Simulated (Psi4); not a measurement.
**SCS(N)-MP2/6-311G run of BH3Br− (SMILES [BH3-]Br)**

What is the energy change on altering one bond length of BH3Br− at SCS(N)-MP2/6-311G? The job is set up through a Python script.

The results are computed with Psi4 1.11.

5 further runs of the same task are left out: 2 that didn't finish, 3 set aside as unsound or not needed.

## 1. The molecule

BH3Br− has 5 atoms, charge -1, and is taken as a singlet. As SMILES, `[BH3-]Br`. The coordinates come from a GFN2-xTB relaxation.

Bond lengths: B1–Br2 2.026 Å, B1–H3 1.211 Å, B1–H4 1.211 Å, B1–H5 1.211 Å. Angles: Br2–B1–H3 107.6°, Br2–B1–H4 107.5°, Br2–B1–H5 107.6°, H3–B1–H4 111.3°, H3–B1–H5 111.3°, H4–B1–H5 111.3°.

## 2. A single-point energy at SCS(N)-MP2/6-311G

calc.py reads:

```python
import psi4

psi4.set_memory('1600 MB')
psi4.set_num_threads(1)
psi4.core.set_output_file('run.log', False)

mol = psi4.geometry("""
-1 1
B
Br 1 2.0263
H 1 1.211303 2 107.56148
H 1 1.21133 3 111.32226 2 117.58168
H 1 1.211325 3 111.30144 4 124.8385
units angstrom
""")

options = {'scf_type': 'pk', 'freeze_core': True}
psi4.set_options(options)

e_tot, wfn = psi4.energy("scs(n)-mp2/6-311G", return_wfn=True)
print(f'total energy {e_tot:.8f} hartree = {e_tot * 27.211386:.5f} eV')
for k, v in sorted(psi4.core.scalar_variables().items()):
    print(f'{k:45s} {v:18.10f}')
```

On the command line:

```console
python calc.py
```

run.log:

```text
[...]
  Running in c1 symmetry.
[...]
  Nuclear repulsion =   73.969294615212021
[...]
  Multiplicity = 1
[...]
  Nalpha       = 22
  Nbeta        = 22
[...]
    Number of basis functions: 61
[...]
   @RHF iter   1: -2598.50305098454510   -1.98971e+00   2.75421e-02 DIIS/ADIIS
[...]
   @RHF iter  10: -2598.80107513116536   -2.27374e-12   3.25419e-09 DIIS
[...]
    Orbital Energies [Eh]
    ---------------------
    Doubly Occupied:
       1A   -489.758665     2A    -64.889625     3A    -58.249904
       4A    -58.249041     5A    -58.249041     6A     -9.572483
       7A     -7.369822     8A     -7.185314     9A     -7.180549
      10A     -7.180549    11A     -2.922605    12A     -2.920813
      13A     -2.920813    14A     -2.915853    15A     -2.915853
      16A     -0.775681    17A     -0.481571    18A     -0.272972
      19A     -0.272931    20A     -0.230486    21A     -0.170146
      22A     -0.170137
[...]
  @RHF Final Energy: -2598.80107513116536
   => Energetics <=
    Nuclear Repulsion Energy =             73.9692946152120214
    One-Electron Energy =               -3775.8310290981817161
    Two-Electron Energy =                1103.0606593518041336
    Total Energy =                      -2598.8010751311653621
[...]
 Multipole Moments:
 ------------------------------------------------------------------------------------
     Multipole            Electronic (a.u.)      Nuclear  (a.u.)        Total (a.u.)
 ------------------------------------------------------------------------------------
 L = 1.  Multiply by 2.5417464519 to convert [e a0] to [Debye]
 Dipole X            :         -0.0002017            0.0001560           -0.0000457
 Dipole Y            :         -0.0000962            0.0000863           -0.0000099
 Dipole Z            :          8.3726100           -6.8811662            1.4914438
 Magnitude           :                                                    1.4914438
[...]
	SCS-MP2 Total Energy (a.u.)        : -2599.05303917348829
	SOS-MP2 Total Energy (a.u.)        : -2599.04611395328038
	SCSN-MP2 Total Energy (a.u.)       : -2598.93716375392296
[...]
	SOS-PI-MP2 Total Energy (a.u.)     : -2599.06496309344266
[...]
	MP2 Total Energy (a.u.)            : -2599.06688961390410
[...]
```

The script printed:

```text
total energy -2598.93716375 hartree = -70720.68235 eV
CURRENT CORRELATION ENERGY                         -0.1360886228
CURRENT ENERGY                                  -2598.9371637539
CURRENT REFERENCE ENERGY                        -2598.8010751312
DD SOLVATION ENERGY                                 0.0000000000
HF KINETIC ENERGY                                2598.9310390076
HF POTENTIAL ENERGY                             -5197.7321141388
HF TOTAL ENERGY                                 -2598.8010751312
HF VIRIAL RATIO                                     1.9999499933
MP2 CORRELATION ENERGY                             -0.2658144827
MP2 DOUBLES ENERGY                                 -0.2658144827
MP2 OPPOSITE-SPIN CORRELATION ENERGY               -0.1884914016
MP2 SAME-SPIN CORRELATION ENERGY                   -0.0773230811
MP2 SINGLES ENERGY                                  0.0000000000
MP2 TOTAL ENERGY                                -2599.0668896139
NUCLEAR REPULSION ENERGY                           73.9692946152
ONE-ELECTRON ENERGY                             -3775.8310290982
PCM POLARIZATION ENERGY                             0.0000000000
PE ENERGY                                           0.0000000000
SCF ITERATION ENERGY                            -2598.8010751312
SCF ITERATIONS                                     10.0000000000
SCF TOTAL ENERGY                                -2598.8010751312
SCS(N)-MP2 CORRELATION ENERGY                      -0.1360886228
SCS(N)-MP2 TOTAL ENERGY                         -2598.9371637539
SCS-MP2 CORRELATION ENERGY                         -0.2519640423
SCS-MP2 TOTAL ENERGY                            -2599.0530391735
SCS-MP2-VDW CORRELATION ENERGY                     -0.2799305346
SCS-MP2-VDW TOTAL ENERGY                        -2599.0810056658
SOS-MP2 CORRELATION ENERGY                         -0.2450388221
SOS-MP2 TOTAL ENERGY                            -2599.0461139533
SOS-PI-MP2 CORRELATION ENERGY                      -0.2638879623
SOS-PI-MP2 TOTAL ENERGY                         -2599.0649630934
TWO-ELECTRON ENERGY                              1103.0606593518
```

Wall time 1.6 s (1 thread of INTEL XEON PLATINUM 8581C at 2.30GHz (Emerald Rapids), shared host); peak memory 0.24 GiB.

## 3. The distorted shape, same level

calc.py reads:

```python
import psi4

psi4.set_memory(1600000000)
psi4.set_num_threads(1)
psi4.set_output_file('psi4.out', False)

mol = psi4.geometry("""
-1 1
B
Br 1 2.0263
H 1 1.211303 2 107.56148
H 1 1.3325 3 111.32226 2 117.58167
H 1 1.211325 3 111.30144 4 124.83851
""")

psi4.set_options({
    'scf_type': 'pk',
    'freeze_core': True,
})

e = psi4.energy('scs(n)-mp2/6-311G', molecule=mol)
print(f'total energy {e:.8f} hartree = {e * 27.211386:.5f} eV')
```

On the command line:

```console
python calc.py
```

psi4.out:

```text
[...]
  Running in c1 symmetry.
[...]
  Nuclear repulsion =   73.530012333305194
[...]
  Multiplicity = 1
[...]
  Nalpha       = 22
  Nbeta        = 22
[...]
    Number of basis functions: 61
[...]
   @RHF iter   1: -2598.49990236132089   -2.02164e+00   2.75442e-02 ADIIS/DIIS
[...]
   @RHF iter  10: -2598.79677183672084   -9.09495e-13   3.55882e-09 DIIS
[...]
    Orbital Energies [Eh]
    ---------------------
    Doubly Occupied:
       1A   -489.761854     2A    -64.892809     3A    -58.253099
       4A    -58.252214     5A    -58.252213     6A     -9.575674
       7A     -7.385999     8A     -7.188561     9A     -7.183695
      10A     -7.183691    11A     -2.925870    12A     -2.924037
      13A     -2.924028    14A     -2.918952    15A     -2.918952
      16A     -0.778636    17A     -0.476242    18A     -0.277407
      19A     -0.263586    20A     -0.232306    21A     -0.173442
      22A     -0.168385
[...]
  @RHF Final Energy: -2598.79677183672084
   => Energetics <=
    Nuclear Repulsion Energy =             73.5300123333051943
    One-Electron Energy =               -3774.8302643882602752
    Two-Electron Energy =                1102.5034802182346994
    Total Energy =                      -2598.7967718367208363
[...]
 Multipole Moments:
 ------------------------------------------------------------------------------------
     Multipole            Electronic (a.u.)      Nuclear  (a.u.)        Total (a.u.)
 ------------------------------------------------------------------------------------
 L = 1.  Multiply by 2.5417464519 to convert [e a0] to [Debye]
 Dipole X            :          0.2226915           -0.1007605            0.1219310
 Dipole Y            :          0.1286207           -0.0581901            0.0704307
 Dipole Z            :          8.4808278           -6.9180165            1.5628113
 Magnitude           :                                                    1.5691421
[...]
	SCS-MP2 Total Energy (a.u.)        : -2599.04966367579937
	SOS-MP2 Total Energy (a.u.)        : -2599.02389035199985
	SCSN-MP2 Total Energy (a.u.)       : -2598.93285498638124
[...]
	SOS-PI-MP2 Total Energy (a.u.)     : -2599.06174343787961
[...]
	MP2 Total Energy (a.u.)            : -2599.06335723751818
[...]
```

Standard output:

```text
total energy -2598.93285499 hartree = -70720.56511 eV
```

Wall time 1.6 s (1 thread of INTEL XEON PLATINUM 8581C at 2.30GHz (Emerald Rapids), shared host); peak memory 0.24 GiB.

## 4. Summary of results

Level: SCS(N)-MP2/6-311G, 10 core orbitals frozen.

| quantity | value |
| --- | --- |
| first shape: total energy | -2598.93716 Eh |
| first shape: HOMO energy (Hartree–Fock orbitals) | -4.63 eV |
| first shape: LUMO energy (Hartree–Fock orbitals) | 9.90 eV |
| first shape: HOMO–LUMO gap (to an unbound level, set by the basis) | 14.53 eV |
| first shape: correlation energy (10 core orbitals frozen) | -136.1 mEh |
| distorted shape: total energy | -2598.93285 Eh |
| distorted shape: HOMO energy (Hartree–Fock orbitals) | -4.58 eV |
| distorted shape: LUMO energy (Hartree–Fock orbitals) | 9.82 eV |
| distorted shape: HOMO–LUMO gap (to an unbound level, set by the basis) | 14.40 eV |
| distorted shape: correlation energy (10 core orbitals frozen) | -136.1 mEh |
| energy change with the B1–H4 bond stretched from 1.211 to 1.332 Å | 0.117 eV |

With the B1–H4 bond stretched from 1.211 to 1.332 Å the energy rises by 0.12 eV (11.3 kJ/mol). The first shape isn't relaxed at this level, so the change isn't measured from a minimum.
